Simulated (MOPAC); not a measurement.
**PM7 (COSMO chloroform) run of C2H5BFNSi (SMILES F[SiH]1BC=CN1)**

What is the energy difference between two shapes of C2H5BFNSi at PM7 (COSMO chloroform)? The job is set up through an ASE script.

Program for the calculation: MOPAC 23.2.5.

### Step 1. Starting point

The species is C2H5BFNSi (11 atoms), meant as a singlet with charge 0. SMILES: `F[SiH]1BC=CN1`. Geometry: a rough force-field guess.

Bond lengths: F1–Si2 1.664 Å, Si2–B3 1.901 Å, B3–C4 1.565 Å, C4–C5 1.337 Å, Si2–N6 1.797 Å, C5–N6 1.403 Å, Si2–H7 1.494 Å, B3–H8 1.173 Å, C4–H9 1.135 Å, C5–H10 1.083 Å, N6–H11 1.017 Å. Some angles: F1–Si2–B3 111.6°, F1–Si2–N6 112.9°, B3–Si2–N6 91.3°, Si2–B3–C4 104.4°, B3–C4–C5 113.9°, C4–C5–N6 118.1°, Si2–N6–C5 111.8°, F1–Si2–H7 112.8°, B3–Si2–H7 114.9°, N6–Si2–H7 111.7°.

### Step 2. A single-point energy at PM7 (COSMO chloroform)

mol.xyz reads:

```xyz
11

F     -1.058800    -2.193900    -1.161800
Si     0.195400    -1.269400    -0.576600
B     -0.144200    -0.667200     1.194100
C     -0.142200     0.893300     1.081000
C     -0.061800     1.346200    -0.174100
N      0.169900     0.416300    -1.198600
H      1.530100    -1.911200    -0.776800
H     -0.195100    -1.292500     2.185500
H     -0.395400     1.547500     1.973600
H     -0.114700     2.414300    -0.346000
H      0.282100     0.659700    -2.179700
```

calc.py reads:

```python
from ase.calculators.mopac import MOPAC
from ase.io import read

mol = read("mol.xyz")
calc = MOPAC(label="job", method="PM7", task="1SCF GRADIENTS BONDS MULLIK EPS=4.71 AUX(PRECISION=6) THREADS=1")
mol.calc = calc
e = mol.get_potential_energy()
print("energy / eV: %.6f" % e)
print("forces (eV/A):")
for sym, f in zip(mol.get_chemical_symbols(), mol.get_forces()):
    print(f"{sym:2s} {f[0]:10.5f} {f[1]:10.5f} {f[2]:10.5f}")
print("dipole (e A):", mol.get_dipole_moment().round(4))
```

Launch:

```console
$ export ASE_MOPAC_COMMAND="mopac PREFIX.mop > /dev/null 2>&1"
$ python calc.py
```

Standard output:

```text
energy / eV: -3.317449
forces (eV/A):
F     1.94363    1.42219    0.72120
Si   -1.00467   -1.86209   -2.17890
B     0.10802    1.56856    1.92422
C    -1.19362   -1.60322    3.28075
C     0.62953   -0.23361   -2.01076
N    -0.15771    0.44478   -0.21289
H    -0.67280    0.17839    0.01476
H    -0.12837   -0.01130    0.21613
H     0.54329   -0.77836   -1.05885
H    -0.00367    0.36225   -0.86124
H    -0.06363    0.51241    0.16558
dipole (e A): [ 0.3421  0.6158 -0.3015]
```

The calculator wrote job.mop:

```
PM7 1SCF GRADIENTS BONDS MULLIK EPS=4.71 AUX(PRECISION=6) THREADS=1 DISP RELSCF=0.0001 
Title: ASE calculation

 F  -1.0588 1 -2.1939 1 -1.1618 1
 Si 0.1954 1 -1.2694 1 -0.5766 1
 B  -0.1442 1 -0.6672 1 1.1941 1
 C  -0.1422 1 0.8933 1 1.081 1
 C  -0.0618 1 1.3462 1 -0.1741 1
 N  0.1699 1 0.4163 1 -1.1986 1
 H  1.5301 1 -1.9112 1 -0.7768 1
 H  -0.1951 1 -1.2925 1 2.1855 1
 H  -0.3954 1 1.5475 1 1.9736 1
 H  -0.1147 1 2.4143 1 -0.346 1
 H  0.2821 1 0.6597 1 -2.1797 1
```

Run time: 1.1 s. Hardware: 1 thread of Arm Neoverse N1, shared host.

### Step 3. The distorted shape, same level

calc.py reads:

```python
from ase.calculators.mopac import MOPAC
from ase import Atoms

atoms = Atoms(
    ['F', 'Si', 'B', 'C', 'C', 'N', 'H', 'H', 'H', 'H', 'H'],
    positions=[
        [-1.064252, -2.228980, -1.132607],
        [0.184595, -1.257354, -0.584645],
        [-0.181276, -0.667516, 1.158953],
        [-0.106317, 0.920215, 1.077723],
        [-0.038598, 1.315351, -0.186723],
        [0.164241, 0.417669, -1.241979],
        [1.542481, -1.906620, -0.796421],
        [-0.172291, -1.286149, 2.212162],
        [-0.395113, 1.554037, 1.974228],
        [-0.132013, 2.416328, -0.363251],
        [0.289948, 0.617225, -2.148650],
    ],
)
calc = MOPAC(label="job", method="PM7", task="1SCF GRADIENTS MULLIK BONDS EPS=4.71 AUX(PRECISION=9) THREADS=1", charge=0)
atoms.calc = calc
epot = atoms.get_potential_energy()
print("E =", round(epot, 6), "eV")
print("forces (eV/A):")
for sym, f in zip(atoms.get_chemical_symbols(), atoms.get_forces()):
    print(f"{sym:2s} {f[0]:10.5f} {f[1]:10.5f} {f[2]:10.5f}")
homo, lumo = calc.get_homo_lumo_levels()
print(f"HOMO {homo:.3f} eV, LUMO {lumo:.3f} eV, gap {lumo - homo:.3f} eV")
print("heat of formation (kcal/mol): %.4f" % (calc.get_final_heat_of_formation() / 0.0433641153))
```

Launch:

```console
$ export ASE_MOPAC_COMMAND="mopac PREFIX.mop > /dev/null 2>&1"
$ python calc.py
```

Standard output:

```text
E = -2.954672 eV
forces (eV/A):
F     2.05752    1.63413    0.64812
Si   -0.67652   -2.58135   -2.52385
B     0.36719    1.52751    3.37450
C    -1.54267   -2.64825    3.65015
C     0.33998    1.72351   -2.81763
N    -0.40886   -0.68163    2.21094
H    -1.04127    0.34418    0.10998
H    -0.19131    0.45777   -0.73319
H     0.73302   -0.70409   -1.18712
H     0.15108   -0.33356   -0.78061
H     0.21184    1.26178   -1.95129
HOMO -9.189 eV, LUMO -1.251 eV, gap 7.938 eV
heat of formation (kcal/mol): -68.1363
```

The calculator wrote job.mop:

```
PM7 1SCF GRADIENTS MULLIK BONDS EPS=4.71 AUX(PRECISION=9) THREADS=1 DISP RELSCF=0.0001 
Title: ASE calculation

 F  -1.064252 1 -2.22898 1 -1.132607 1
 Si 0.184595 1 -1.257354 1 -0.584645 1
 B  -0.181276 1 -0.667516 1 1.158953 1
 C  -0.106317 1 0.920215 1 1.077723 1
 C  -0.038598 1 1.315351 1 -0.186723 1
 N  0.164241 1 0.417669 1 -1.241979 1
 H  1.542481 1 -1.90662 1 -0.796421 1
 H  -0.172291 1 -1.286149 1 2.212162 1
 H  -0.395113 1 1.554037 1 1.974228 1
 H  -0.132013 1 2.416328 1 -0.363251 1
 H  0.289948 1 0.617225 1 -2.14865 1
```

Run time: 0.3 s. Hardware: 1 thread of Arm Neoverse N1, shared host.

### Step 4. Summary of results

Level: PM7 (COSMO chloroform).

| quantity | value |
| --- | --- |
| first shape: total energy | -41.33003 Eh |
| first shape: dipole moment | 3.68 D |
| first shape: HOMO energy | -9.15 eV |
| first shape: LUMO energy | -1.26 eV |
| first shape: HOMO–LUMO gap | 7.89 eV |
| first shape: dispersion energy | -2.48 kJ/mol |
| first shape: heat of formation at this unrelaxed shape | -76.5 kcal/mol |
| first shape: largest force on an atom | 3.842 eV/Å |
| distorted shape: total energy | -41.31671 Eh |
| distorted shape: dipole moment | 3.36 D |
| distorted shape: HOMO energy | -9.19 eV |
| distorted shape: LUMO energy | -1.25 eV |
| distorted shape: HOMO–LUMO gap | 7.94 eV |
| distorted shape: dispersion energy | -2.48 kJ/mol |
| distorted shape: heat of formation at this unrelaxed shape | -68.1 kcal/mol |
| distorted shape: largest force on an atom | 4.766 eV/Å |
| energy change with the atoms displaced | 0.363 eV |

**Reading.** With the atoms displaced the energy rises by 0.36 eV (8.4 kcal/mol). The first shape isn't relaxed at this level, so the change isn't measured from a minimum. The largest force (first shape) is 3.84 eV/Å: the shape isn't a stationary point for this species at this level. Mulliken charges (distorted shape) run from -0.95 on N6 to +0.74 on Si2.
